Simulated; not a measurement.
# MoS2: the cell at several levels of theory, part 2 of 3

The system is a MoS2 bilayer, stacking AA, a generated structure that needn't be the ground state.

Plane waves. Earlier steps stand in the parts before.

### Step 3. r2SCAN+rVV10: cell and atoms

The cell of step 2 is the starting point.

Contents of input.yaml:

```yaml
crystal:
  lattice:
    - [3.1518377447, 0.0, 0.0]
    - [-1.5759188724, 2.7295715555, 0.0]
    - [0.0, 0.0, 43.3800358432]
  atoms:
    - { symbol: Mo, position: [0.3333333333, 0.6666666667, 0.2460257954] }
    - { symbol: S, position: [0.6666666667, 0.3333333333, 0.2821303038] }
    - { symbol: S, position: [0.6666666667, 0.3333333333, 0.2098814964] }
    - { symbol: Mo, position: [0.3333333333, 0.6666666667, 0.399432408] }
    - { symbol: S, position: [0.6666666667, 0.3333333333, 0.435576707] }
    - { symbol: S, position: [0.6666666667, 0.3333333333, 0.3633278997] }
  periodic: [true, true, false]
kpoints:
  mp_grid: { grid: [12, 12, 1] }
hamiltonian:
  xc: r2scan
  dispersion: rvv10
scf:
  occupations: { method: fermi_dirac, width: 0.02 }
relax:
  f_tol: 0.005
  cell: {}
```

On the command line:

```console
dft run input.yaml --threads 4 --pin off --max-ram 5529MiB --backend cpu --events-out ev --progress --plain --runs-dir out
```

The program printed:

```text
Warning: RAYON_NUM_THREADS=4 ignored (pool sized by the plan → 4); use --threads N
Engine: dft, x86_64-unknown-linux-gnu
Pseudopotentials: kind: paw
Pseudopotential: Mo, paw, valence charge 14, recommended cutoff 500 eV (meta_gga), Mo.paw
Pseudopotential: S, paw, valence charge 6, recommended cutoff 500 eV (meta_gga), S.paw
Functional definition: r2SCAN+rVV10
  parameter k0 = 0.174
  parameter k1 = 0.065
  parameter a1 = 4.9479
  exchange = r2scan_x(k0 = k0, k1 = k1, a1 = a1)
  correlation = r2scan_c + rvv10(11.95, 0.0093)
Crystal: 6 atoms, lattice volume = 373.206 Å³
Basis set: ecut = 500 eV, 9423 PW (Γ), exchange–correlation on 108×108×1440 points (64 copies of the dense FFT grid, shifted against one another)
Bands: 32, of which v1, the nominal top of the filled ones, is band 26 counted from 1 (25 counted from 0)
Symmetry: 12 space group operations
Space group: P-6m2 (ITA 187), of the structure as read, at distance tolerance 7.2e-5 Å
k-points: 19 of 144 (time reversal used)
Non-local potential: Mo, projectors of the file, l = 0: 3, l = 1: 2, l = 2: 2, l = 3: 1
Non-local potential: S, projectors of the file, l = 0: 2, l = 1: 2, l = 2: 2
PAW form: soft (Blöchl's): semilocal exchange-correlation on the pseudo side does not see the compensation charge
rVV10 density: all electrons in the spheres
PAW frozen core: Mo, regenerated for the run's functional (the file was generated under x = pbe(κ = 0.804, μ = 0.2195149727645171), c = pbe(β = 0.06672455060314922))
PAW frozen core: S, regenerated for the run's functional (the file was generated under x = pbe(κ = 0.804, μ = 0.2195149727645171), c = pbe(β = 0.06672455060314922))
PAW one-centre angular grid: Mo, 590 points (default); XC on 160 Gauss nodes
PAW one-centre angular grid: S, 302 points (default); XC on 160 Gauss nodes
Initial density: superposition of atomic densities (neutral atoms: chi_scale 0, normalization atom), corrected by the library's trained network
Initial wavefunctions: pseudopotential atomic-orbital guess
Functional: x = r2scan, c = r2scan + rvv10(b = 11.95, C = 0.0093); τ floored in thin density (d = 2e-4 eV/Å³)
SCF iter   1: F=—  HF=-13558.812097 eV  |F-HF|=—  |Δ(HF+E_count)|=         —  Δρ=5.31e-3  dr2=1.34e-1  dr2_τ=1.02e-1  ethr=1.77e-3  ⟨swp⟩=15.9  Hψ=4923  notcnv=0
preconditioner: auto → Resta (q_TF=auto, 1.964 Å⁻¹)  ε∞=3.0  [insulator: Δε(μ)=1.628 eV  Ē_g=8.255 eV  σ=0.020 eV  W_gap=1.00  n_scr=26 (ndim 8)  ℏωp=11.5 eV  f_vac=0.689  D(μ)=0.00/eV (n_scr^D=0)  ε∞_Penn≈3.0  vacuum switching on, ρ_ref=4.9e-3 e/Å³]
SCF iter   2: F=—  HF=-13558.904713 eV  |F-HF|=—  |Δ(HF+E_count)|=   9.26e-2  Δρ=3.38e-3  dr2=8.23e-2  dr2_τ=8.76e-3  ethr=2.58e-4  ⟨swp⟩=4.6  Hψ=1790  notcnv=0  defer=29
SCF iter   3: F=—  HF=-13558.898153 eV  |F-HF|=—  |Δ(HF+E_count)|=   6.56e-3  Δρ=2.04e-3  dr2=7.14e-3  dr2_τ=4.98e-4  ethr=1.58e-4  ⟨swp⟩=2.9  Hψ=961  notcnv=0  defer=29
SCF iter   4: F=—  HF=-13558.903209 eV  |F-HF|=—  |Δ(HF+E_count)|=   5.06e-3  Δρ=6.62e-4  dr2=3.54e-3  dr2_τ=2.49e-4  ethr=1.37e-5  ⟨swp⟩=3.6  Hψ=1483  notcnv=0  defer=29
SCF iter   5: F=—  HF=-13558.903269 eV  |F-HF|=—  |Δ(HF+E_count)|=   6.00e-5  Δρ=1.79e-4  dr2=3.74e-4  dr2_τ=1.94e-5  ethr=6.80e-6  ⟨swp⟩=2.7  Hψ=1078  notcnv=0  defer=28
SCF iter   6: F=—  HF=-13558.903293 eV  |F-HF|=—  |Δ(HF+E_count)|=   2.46e-5  Δρ=7.02e-5  dr2=1.12e-5  dr2_τ=1.67e-6  ethr=7.19e-7  ⟨swp⟩=3.3  Hψ=1202  notcnv=0  defer=28
SCF iter   7: F=—  HF=-13558.903214 eV  |F-HF|=—  |Δ(HF+E_count)|=   7.93e-5  Δρ=2.10e-5  dr2=1.13e-6  dr2_τ=8.79e-8  ethr=2.16e-8  ⟨swp⟩=3.8  Hψ=1568  notcnv=0  defer=28
SCF iter   8: F=—  HF=-13558.903216 eV  |F-HF|=—  |Δ(HF+E_count)|=   2.44e-6  Δρ=5.41e-6  dr2=1.38e-7  dr2_τ=1.42e-8  ethr=2.17e-9  ⟨swp⟩=3.6  Hψ=1458  notcnv=0  defer=28
SCF iter   9: F=-13558.903217 eV  HF=-13558.903217 eV  |F-HF|=2.75e-8  |Δ(HF+E_count)|=   3.26e-7  Δρ=1.30e-6  dr2=9.10e-9  dr2_τ=3.18e-10  ethr=1.92e-10  ⟨swp⟩=7.7  Hψ=3204  notcnv=0
SCF 1 converged in 9 iterations: F = -13558.903217 eV  dr2 = 9.10e-9
relax step   1: F+E_penalty+E_count = -13558.90321678 eV  Δ(F+E_penalty+E_count) = +0.000e0 eV  max|allowed force component| = 1.384e-1 eV/Å  Δτ_max = 0.0000 Å  P = +1.954 N/m  Ω = 373.206 Å³  fix = [c, alpha, beta]  reactions: c +0.000 N/m  (9 SCF iters, dr2 threshold 1.00e-7 eV, accepted)
Crystal: 6 atoms, lattice volume = 383.618 Å³
Basis set: ecut = 500 eV, 9717 PW (Γ), exchange–correlation on 108×108×1440 points (64 copies of the dense FFT grid, shifted against one another)
rVV10 density: all electrons in the spheres
Initial density: handed on by an earlier stage of this run
Initial wavefunctions: those handed on with the density
iter 1 solved again at ethr=6.14e-4 eV; its pass at ethr=3.10e-3 eV (dr2=3.19e-1 eV) is discarded
SCF iter   1: F=—  HF=-13557.672919 eV  |F-HF|=—  |Δ(HF+E_count)|=         —  Δρ=1.08e-2  dr2=3.17e-1  dr2_τ=5.21e0  ethr=6.14e-4  ⟨swp⟩=2.1  Hψ=5198  notcnv=0
preconditioner: auto → Resta (q_TF=auto, 1.955 Å⁻¹)  ε∞=3.0  [insulator: Δε(μ)=1.272 eV  Ē_g=8.130 eV  σ=0.020 eV  W_gap=1.00  n_scr=26 (ndim 8)  ℏωp=11.4 eV  f_vac=0.689  D(μ)=0.00/eV (n_scr^D=0)  ε∞_Penn≈3.0  vacuum switching on, ρ_ref=4.8e-3 e/Å³]
SCF iter   2: F=—  HF=-13558.882684 eV  |F-HF|=—  |Δ(HF+E_count)|=    1.21e0  Δρ=7.14e-3  dr2=1.75e-1  dr2_τ=1.65e-2  ethr=6.10e-4  ⟨swp⟩=3.1  Hψ=1379  notcnv=0
SCF iter   3: F=—  HF=-13558.900610 eV  |F-HF|=—  |Δ(HF+E_count)|=   1.79e-2  Δρ=4.43e-3  dr2=1.19e-1  dr2_τ=1.25e-2  ethr=3.37e-4  ⟨swp⟩=4.5  Hψ=1523  notcnv=0  defer=5
SCF iter   4: F=—  HF=-13558.895655 eV  |F-HF|=—  |Δ(HF+E_count)|=   4.95e-3  Δρ=7.76e-4  dr2=2.33e-3  dr2_τ=5.32e-4  ethr=2.29e-4  ⟨swp⟩=3.4  Hψ=1204  notcnv=0  defer=38
SCF iter   5: F=—  HF=-13558.895705 eV  |F-HF|=—  |Δ(HF+E_count)|=   5.01e-5  Δρ=3.64e-4  dr2=7.74e-4  dr2_τ=5.37e-5  ethr=4.49e-6  ⟨swp⟩=4.0  Hψ=1679  notcnv=0  defer=38
SCF iter   6: F=—  HF=-13558.895887 eV  |F-HF|=—  |Δ(HF+E_count)|=   1.82e-4  Δρ=1.91e-4  dr2=8.10e-4  dr2_τ=1.83e-5  ethr=1.49e-6  ⟨swp⟩=3.3  Hψ=1153  notcnv=0  defer=38
SCF iter   7: F=—  HF=-13558.895836 eV  |F-HF|=—  |Δ(HF+E_count)|=   5.13e-5  Δρ=6.70e-5  dr2=5.22e-5  dr2_τ=1.16e-6  ethr=1.49e-6  ⟨swp⟩=2.6  Hψ=771  notcnv=0  defer=36
SCF iter   8: F=—  HF=-13558.895758 eV  |F-HF|=—  |Δ(HF+E_count)|=   7.75e-5  Δρ=1.54e-5  dr2=1.20e-6  dr2_τ=7.55e-8  ethr=1.00e-7  ⟨swp⟩=3.7  Hψ=1344  notcnv=0  defer=36
SCF iter   9: F=-13558.895760 eV  HF=-13558.895760 eV  |F-HF|=7.14e-8  |Δ(HF+E_count)|=   1.26e-6  Δρ=3.23e-6  dr2=1.80e-7  dr2_τ=4.17e-9  ethr=1.15e-9  ⟨swp⟩=7.8  Hψ=3251  notcnv=0
SCF 2 converged in 9 iterations: F = -13558.895760 eV  dr2 = 1.80e-7
relax step   2: F+E_penalty+E_count = -13558.89575960 eV  Δ(F+E_penalty+E_count) = +7.457e-3 eV  max|allowed force component| = 2.950e-1 eV/Å  Δτ_max = 0.1941 Å  P = -1.693 N/m  Ω = 383.618 Å³  energy of the carried Pulay correction = -7.231e-4 eV  fix = [c, alpha, beta]  (9 SCF iters, dr2 threshold 6.00e-7 eV, rejected (line search))
Crystal: 6 atoms, lattice volume = 377.820 Å³
Basis set: ecut = 500 eV, 9537 PW (Γ), exchange–correlation on 108×108×1440 points (64 copies of the dense FFT grid, shifted against one another)
rVV10 density: all electrons in the spheres
iter 1 solved again at ethr=1.47e-4 eV; its pass at ethr=3.10e-3 eV (dr2=7.64e-2 eV) is discarded
SCF iter   1: F=—  HF=-13558.482015 eV  |F-HF|=—  |Δ(HF+E_count)|=         —  Δρ=5.51e-3  dr2=7.36e-2  dr2_τ=1.25e0  ethr=1.47e-4  ⟨swp⟩=3.7  Hψ=5121  notcnv=0
preconditioner: auto → Resta (q_TF=auto, 1.960 Å⁻¹)  ε∞=3.0  [insulator: Δε(μ)=1.489 eV  Ē_g=8.169 eV  σ=0.020 eV  W_gap=1.00  n_scr=26 (ndim 8)  ℏωp=11.5 eV  f_vac=0.687  D(μ)=0.00/eV (n_scr^D=0)  ε∞_Penn≈3.0  vacuum switching on, ρ_ref=4.8e-3 e/Å³]
SCF iter   2: F=—  HF=-13558.912831 eV  |F-HF|=—  |Δ(HF+E_count)|=   4.31e-1  Δρ=3.57e-3  dr2=3.89e-2  dr2_τ=4.25e-3  ethr=1.42e-4  ⟨swp⟩=3.8  Hψ=1394  notcnv=0  defer=4
SCF iter   3: F=—  HF=-13558.918759 eV  |F-HF|=—  |Δ(HF+E_count)|=   5.93e-3  Δρ=1.97e-3  dr2=2.72e-2  dr2_τ=2.22e-3  ethr=7.48e-5  ⟨swp⟩=4.9  Hψ=1522  notcnv=0  defer=2
SCF iter   4: F=—  HF=-13558.917617 eV  |F-HF|=—  |Δ(HF+E_count)|=   1.14e-3  Δρ=3.84e-4  dr2=8.60e-4  dr2_τ=1.17e-4  ethr=5.24e-5  ⟨swp⟩=3.6  Hψ=1204  notcnv=0
SCF iter   5: F=—  HF=-13558.917827 eV  |F-HF|=—  |Δ(HF+E_count)|=   2.10e-4  Δρ=2.23e-4  dr2=9.80e-4  dr2_τ=3.38e-5  ethr=1.65e-6  ⟨swp⟩=3.7  Hψ=1530  notcnv=0  defer=1
SCF iter   6: F=—  HF=-13558.917740 eV  |F-HF|=—  |Δ(HF+E_count)|=   8.67e-5  Δρ=9.46e-5  dr2=4.00e-5  dr2_τ=2.20e-6  ethr=1.65e-6  ⟨swp⟩=2.5  Hψ=846  notcnv=0
SCF iter   7: F=—  HF=-13558.917755 eV  |F-HF|=—  |Δ(HF+E_count)|=   1.45e-5  Δρ=2.15e-5  dr2=2.46e-6  dr2_τ=3.28e-7  ethr=7.70e-8  ⟨swp⟩=3.4  Hψ=1377  notcnv=0
SCF iter   8: F=—  HF=-13558.917664 eV  |F-HF|=—  |Δ(HF+E_count)|=   9.03e-5  Δρ=6.22e-6  dr2=1.66e-7  dr2_τ=1.30e-8  ethr=4.72e-9  ⟨swp⟩=3.2  Hψ=1340  notcnv=0
SCF iter   9: F=—  HF=-13558.917664 eV  |F-HF|=—  |Δ(HF+E_count)|=   1.16e-7  Δρ=1.59e-6  dr2=1.53e-8  dr2_τ=2.49e-9  ethr=3.20e-10  ⟨swp⟩=3.7  Hψ=1512  notcnv=0
SCF iter  10: F=—  HF=-13558.917664 eV  |F-HF|=—  |Δ(HF+E_count)|=   5.11e-9  Δρ=3.53e-7  dr2=8.48e-10  dr2_τ=2.20e-11  ethr=2.95e-11  ⟨swp⟩=3.4  Hψ=1319  notcnv=0
SCF iter  11: F=—  HF=-13558.917664 eV  |F-HF|=—  |Δ(HF+E_count)|=   1.90e-9  Δρ=1.10e-7  dr2=1.38e-10  dr2_τ=7.89e-12  ethr=1.63e-12  ⟨swp⟩=3.5  Hψ=1387  notcnv=0
SCF iter  12: F=—  HF=-13558.917664 eV  |F-HF|=—  |Δ(HF+E_count)|=  4.00e-11  Δρ=3.93e-8  dr2=1.63e-11  dr2_τ=6.22e-13  ethr=1.00e-12  ⟨swp⟩=2.1  Hψ=833  notcnv=0
SCF iter  13: F=-13558.917664 eV  HF=-13558.917664 eV  |F-HF|=2.00e-11  |Δ(HF+E_count)|=  2.46e-10  Δρ=2.91e-8  dr2=8.49e-12  dr2_τ=5.54e-13  ethr=1.00e-12  ⟨swp⟩=9.8  Hψ=4178  notcnv=0
SCF 3 converged in 13 iterations: F = -13558.917664 eV  dr2 = 8.49e-12
relax step   3: F+E_penalty+E_count = -13558.91766438 eV  Δ(F+E_penalty+E_count) = -1.445e-2 eV  max|allowed force component| = 2.341e-2 eV/Å  Δτ_max = 0.0941 Å  P = +0.102 N/m  Ω = 377.820 Å³  energy of the carried Pulay correction = -3.229e-4 eV  fix = [c, alpha, beta]  reactions: c +0.000 N/m  (13 SCF iters, accepted)
Crystal: 6 atoms, lattice volume = 377.958 Å³
rVV10 density: all electrons in the spheres
iter 1 solved again at ethr=4.67e-7 eV; its pass at ethr=3.10e-3 eV (dr2=2.43e-4 eV) is discarded
SCF iter   1: F=—  HF=-13558.915373 eV  |F-HF|=—  |Δ(HF+E_count)|=         —  Δρ=3.12e-4  dr2=2.48e-4  dr2_τ=4.57e-3  ethr=4.67e-7  ⟨swp⟩=4.7  Hψ=4797  notcnv=0
preconditioner: auto → Resta (q_TF=auto, 1.960 Å⁻¹)  ε∞=3.0  [insulator: Δε(μ)=1.527 eV  Ē_g=8.152 eV  σ=0.020 eV  W_gap=1.00  n_scr=26 (ndim 8)  ℏωp=11.5 eV  f_vac=0.686  D(μ)=0.00/eV (n_scr^D=0)  ε∞_Penn≈3.0  vacuum switching on, ρ_ref=4.8e-3 e/Å³]
SCF iter   2: F=—  HF=-13558.917730 eV  |F-HF|=—  |Δ(HF+E_count)|=   2.36e-3  Δρ=2.16e-4  dr2=1.35e-4  dr2_τ=1.40e-5  ethr=4.67e-7  ⟨swp⟩=2.6  Hψ=1310  notcnv=0
SCF iter   3: F=—  HF=-13558.917764 eV  |F-HF|=—  |Δ(HF+E_count)|=   3.35e-5  Δρ=1.06e-4  dr2=1.12e-4  dr2_τ=6.57e-6  ethr=2.60e-7  ⟨swp⟩=3.5  Hψ=1378  notcnv=0
SCF iter   4: F=—  HF=-13558.917763 eV  |F-HF|=—  |Δ(HF+E_count)|=   7.58e-7  Δρ=2.15e-5  dr2=5.95e-6  dr2_τ=5.00e-7  ethr=2.15e-7  ⟨swp⟩=2.3  Hψ=821  notcnv=0
SCF iter   5: F=—  HF=-13558.917673 eV  |F-HF|=—  |Δ(HF+E_count)|=   8.97e-5  Δρ=1.72e-5  dr2=3.87e-6  dr2_τ=2.21e-7  ethr=1.14e-8  ⟨swp⟩=3.2  Hψ=1358  notcnv=0
SCF iter   6: F=—  HF=-13558.917673 eV  |F-HF|=—  |Δ(HF+E_count)|=   3.56e-7  Δρ=8.28e-6  dr2=5.27e-7  dr2_τ=7.33e-9  ethr=7.45e-9  ⟨swp⟩=2.4  Hψ=913  notcnv=0
SCF iter   7: F=—  HF=-13558.917673 eV  |F-HF|=—  |Δ(HF+E_count)|=   8.85e-9  Δρ=1.56e-6  dr2=3.46e-8  dr2_τ=1.36e-9  ethr=6.59e-11  ⟨swp⟩=6.0  Hψ=3954  notcnv=0
SCF iter   8: F=-13558.917673 eV  HF=-13558.917673 eV  |F-HF|=6.00e-10  |Δ(HF+E_count)|=   4.56e-9  Δρ=4.07e-7  dr2=2.04e-9  dr2_τ=3.12e-11  ethr=6.59e-11  ⟨swp⟩=5.5  Hψ=2306  notcnv=0
SCF 4 converged in 8 iterations: F = -13558.917673 eV  dr2 = 2.04e-9
relax step   4: F+E_penalty+E_count = -13558.91767311 eV  Δ(F+E_penalty+E_count) = -8.732e-6 eV  max|allowed force component| = 1.762e-2 eV/Å  Δτ_max = 0.0059 Å  P = -0.095 N/m  Ω = 377.958 Å³  energy of the carried Pulay correction = -3.325e-4 eV  fix = [c, alpha, beta]  reactions: c +0.000 N/m  (8 SCF iters, dr2 threshold 3.43e-8 eV, accepted)
Crystal: 6 atoms, lattice volume = 377.880 Å³
rVV10 density: all electrons in the spheres
iter 1 solved again at ethr=3.29e-8 eV; its pass at ethr=3.10e-3 eV (dr2=1.71e-5 eV) is discarded
SCF iter   1: F=—  HF=-13558.917596 eV  |F-HF|=—  |Δ(HF+E_count)|=         —  Δρ=6.98e-5  dr2=1.72e-5  dr2_τ=1.95e-4  ethr=3.29e-8  ⟨swp⟩=5.1  Hψ=4864  notcnv=0
preconditioner: auto → Resta (q_TF=auto, 1.960 Å⁻¹)  ε∞=3.0  [insulator: Δε(μ)=1.523 eV  Ē_g=8.155 eV  σ=0.020 eV  W_gap=1.00  n_scr=26 (ndim 8)  ℏωp=11.5 eV  f_vac=0.687  D(μ)=0.00/eV (n_scr^D=0)  ε∞_Penn≈3.0  vacuum switching on, ρ_ref=4.8e-3 e/Å³]
SCF iter   2: F=—  HF=-13558.917705 eV  |F-HF|=—  |Δ(HF+E_count)|=   1.09e-4  Δρ=4.92e-5  dr2=9.81e-6  dr2_τ=1.13e-6  ethr=3.29e-8  ⟨swp⟩=2.3  Hψ=1165  notcnv=0
SCF iter   3: F=—  HF=-13558.917706 eV  |F-HF|=—  |Δ(HF+E_count)|=   7.55e-7  Δρ=2.77e-5  dr2=3.60e-6  dr2_τ=4.04e-7  ethr=1.89e-8  ⟨swp⟩=3.3  Hψ=1198  notcnv=0
SCF iter   4: F=—  HF=-13558.917706 eV  |F-HF|=—  |Δ(HF+E_count)|=   4.17e-7  Δρ=6.67e-6  dr2=2.40e-7  dr2_τ=3.10e-8  ethr=6.93e-9  ⟨swp⟩=3.6  Hψ=1264  notcnv=0
SCF iter   5: F=—  HF=-13558.917706 eV  |F-HF|=—  |Δ(HF+E_count)|=   9.29e-9  Δρ=2.80e-6  dr2=1.16e-7  dr2_τ=4.51e-9  ethr=4.62e-10  ⟨swp⟩=3.4  Hψ=1334  notcnv=0
SCF iter   6: F=-13558.917706 eV  HF=-13558.917706 eV  |F-HF|=3.20e-9  |Δ(HF+E_count)|=   7.15e-9  Δρ=1.33e-6  dr2=4.33e-9  dr2_τ=4.25e-10  ethr=3.73e-11  ⟨swp⟩=5.6  Hψ=3373  notcnv=0
SCF 5 converged in 6 iterations: F = -13558.917706 eV  dr2 = 4.33e-9
relax step   5: F+E_penalty+E_count = -13558.91770647 eV  Δ(F+E_penalty+E_count) = -3.337e-5 eV  max|allowed force component| = 1.442e-3 eV/Å  Δτ_max = 0.0015 Å  P = +0.002 N/m  Ω = 377.880 Å³  energy of the carried Pulay correction = -3.271e-4 eV  fix = [c, alpha, beta]  reactions: c +0.000 N/m  (6 SCF iters, dr2 threshold 1.94e-8 eV, accepted)
rVV10 density: all electrons in the spheres
Initial wavefunctions: pseudopotential atomic-orbital guess (no wavefunctions were taken with the density)
iter 1 solved again at ethr=5.92e-8 eV; its pass at ethr=3.10e-3 eV (dr2=3.08e-5 eV) is discarded
SCF iter   1: F=—  HF=-13558.917942 eV  |F-HF|=—  |Δ(HF+E_count)|=         —  Δρ=1.40e-5  dr2=8.04e-8  dr2_τ=7.75e-7  ethr=5.92e-8  ⟨swp⟩=7.6  Hψ=8642  notcnv=0
SCF iter   2: F=—  HF=-13558.918046 eV  |F-HF|=—  |Δ(HF+E_count)|=   1.03e-4  Δρ=7.21e-6  dr2=2.70e-8  dr2_τ=3.64e-8  ethr=1.55e-10  ⟨swp⟩=4.3  Hψ=1751  notcnv=0
SCF iter   3: F=—  HF=-13558.918046 eV  |F-HF|=—  |Δ(HF+E_count)|=   1.88e-7  Δρ=2.52e-6  dr2=4.46e-8  dr2_τ=3.57e-9  ethr=5.19e-11  ⟨swp⟩=3.6  Hψ=1436  notcnv=0
SCF iter   4: F=—  HF=-13558.918046 eV  |F-HF|=—  |Δ(HF+E_count)|=   4.72e-9  Δρ=2.95e-7  dr2=4.59e-10  dr2_τ=7.97e-11  ethr=5.19e-11  ⟨swp⟩=2.2  Hψ=875  notcnv=0
SCF iter   5: F=—  HF=-13558.918046 eV  |F-HF|=—  |Δ(HF+E_count)|=  6.11e-10  Δρ=2.20e-7  dr2=4.37e-10  dr2_τ=4.57e-11  ethr=1.00e-12  ⟨swp⟩=3.2  Hψ=1403  notcnv=0
SCF iter   6: F=—  HF=-13558.918046 eV  |F-HF|=—  |Δ(HF+E_count)|=  1.42e-10  Δρ=1.22e-7  dr2=4.95e-11  dr2_τ=9.63e-12  ethr=1.00e-12  ⟨swp⟩=2.5  Hψ=859  notcnv=0
SCF iter   7: F=—  HF=-13558.918046 eV  |F-HF|=—  |Δ(HF+E_count)|=  6.00e-11  Δρ=6.38e-8  dr2=1.78e-11  dr2_τ=6.84e-12  ethr=1.00e-12  ⟨swp⟩=10.8  Hψ=4429  notcnv=0
SCF iter   8: F=-13558.918046 eV  HF=-13558.918046 eV  |F-HF|=6.18e-11  |Δ(HF+E_count)|=  1.09e-11  Δρ=2.07e-8  dr2=1.69e-12  dr2_τ=1.01e-13  ethr=1.00e-12  ⟨swp⟩=8.7  Hψ=3732  notcnv=0
SCF 6 converged in 8 iterations: F = -13558.918046 eV  dr2 = 1.69e-12
relax step   6: F+E_penalty+E_count = -13558.91804597 eV  Δ(F+E_penalty+E_count) = -3.395e-4 eV  max|allowed force component| = 1.371e-3 eV/Å  Δτ_max = 0.0000 Å  P = +0.003 N/m  Ω = 377.880 Å³  fix = [c, alpha, beta]  reactions: c +0.000 N/m  stress off target by 2.93e-3 N/m on what of the cell is left free  SCF on the basis re-selected at this cell (its energy is not comparable with the rows above)  (8 SCF iters)
basis re-selected at this cell: Δ(F+E_penalty+E_count) = -3.395e-4 eV, ΔP = +0.001 N/m vs the last step (what re-selecting the basis moved, of the pressure what is left beyond the Pulay correction that the steps carried, after the strain that the cell walked since its last selection, with what the two solves' SCF thresholds leave and, on support functions, any second-order correction that the steps lacked; it is no measure of the basis error at this ecutwfc). This SCF's stress stands 2.93e-3 N/m from its target on what of the cell is left free (relax.cell.stress_2d_tol is 5.00e-2 N/m) and its largest allowed force component is 1.37e-3 eV/Å (relax.f_tol is 5.00e-3 eV/Å): within both
SCF converged after 8 iterations
Free energy (F): -13558.918046 eV
Harris-Foulkes:  -13558.918046 eV  (|F-HF|=6.18e-11)
Internal energy: -13558.918046 eV  (E = F + TS)
E sigma→0 (E₀):  -13558.918046 eV
Fermi energy:    -5.171581 eV
--- Per-component energies (eV) ---
  E_band       = -1196.841140
  E_kinetic    = 1308.656160
  E_local      = -192283.069164  (includes V_loc(G=0)·N_el)
  E_nonlocal   = 396.601630
  E_hartree    = 95264.147969
  E_xc         = -719.471392
  E_vxc        = -890.973975  (∫ρ·V_xc dr)
  E_paw        = -8871.559559  (= ΣΔE_a)
  E_vpaw       = -308.165303  (= ΣTr[D̂ρ^β])
  E_aug_tail   = 0.000014  (compensation charges beyond the density's cutoff)
  E_vtau       = 51.813211  (kinetic-family band-sum trace: ∫τ·v_τ [+ j·A + Jᵃ·Aᵃ] dr)
  E_ewald      = 91346.657770
  E_core_change = -0.881474  (= ΣΔE_core)
  E_smearing   = -0.000000  (= −TS)
  E_closure    = 0.000000  (closes the sum)
  Σ components = -13558.918046   (vs F -13558.918046, Δ=0.00e0)
--- Forces (eV/Å), atoms counted from 1 ---
  atom   1  Mo     0.00000000    -0.00000000    -0.00137124
  atom   2  S      0.00000000    -0.00000000     0.00023468
  atom   3  S      0.00000000     0.00000000     0.00104830
  atom   4  Mo     0.00000000    -0.00000000     0.00137124
  atom   5  S      0.00000000     0.00000000    -0.00104830
  atom   6  S      0.00000000    -0.00000000    -0.00023468
  max |Σ_I F_I| component: 1.48e-16 eV/Å
--- 2D stress c σ (N/m, compression-positive) ---
        0.002927      -0.000000       0.000000
       -0.000000       0.002927       0.000000
        0.000000       0.000000       0.000000
  P = ½ c Tr σ = 0.0029 N/m
--- Relaxed structure (5 steps of the walk, 4 accepted, 1 SCFs on fresh bases) ---
  F+E_penalty+E_count = -13558.91804597 eV   max|allowed force component| = 1.371e-3 eV/Å   (the final SCF, on the basis selected at the relaxed cell)
  cell:  # Å, volume = 377.8798 Å³
    - [3.1715135395376657, 2.904777357401108e-11, 0.0]
    - [-1.5857567697939887, 2.7466112936713967, 0.0]
    - [0.0, 0.0, 43.3800358432]
  atoms:
    - { symbol: Mo, position: [0.33333333333333326, 0.6666666666666666, 0.24402903546107554] }
    - { symbol: S, position: [0.6666666666666665, 0.3333333333333333, 0.27990009263542276] }
    - { symbol: S, position: [0.6666666666666665, 0.3333333333333333, 0.2081620661738948] }
    - { symbol: Mo, position: [0.33333333333333326, 0.6666666666666666, 0.40142916797225786] }
    - { symbol: S, position: [0.6666666666666665, 0.3333333333333333, 0.4372961372594386] }
    - { symbol: S, position: [0.6666666666666665, 0.3333333333333333, 0.3655581107979106] }
```

Wall time 45 s (4 threads of AMD EPYC 9R45 (Zen 5), shared host); peak memory 1.8 GiB.

Step by step:

```
step  energy change (meV/atom)  largest force (eV/Å)  area (Å²/atom)
   1                       0.0                0.1384           1.434
  2*                       1.2                0.2950           1.474
   3                      -2.4                0.0234           1.452
   4                      -2.4                0.0176           1.452
   5                      -2.4                0.0014           1.452
   6                      -2.5                0.0014           1.452
```

A star marks a trial step that the optimiser took back.

The table lists every geometry solved, with passes on a fresh basis, whose energies don't compare exactly with the rows above.

```
                       before  after    change
                a (Å)   3.152  3.172   +0.62 %
       area (Å²/atom)   1.434  1.452   +1.25 %
shortest distance (Å)   2.401  2.403   +0.08 %
        thickness (Å)   9.791  9.940  +0.149 Å
```

(Part 2 of 3 ends here.)
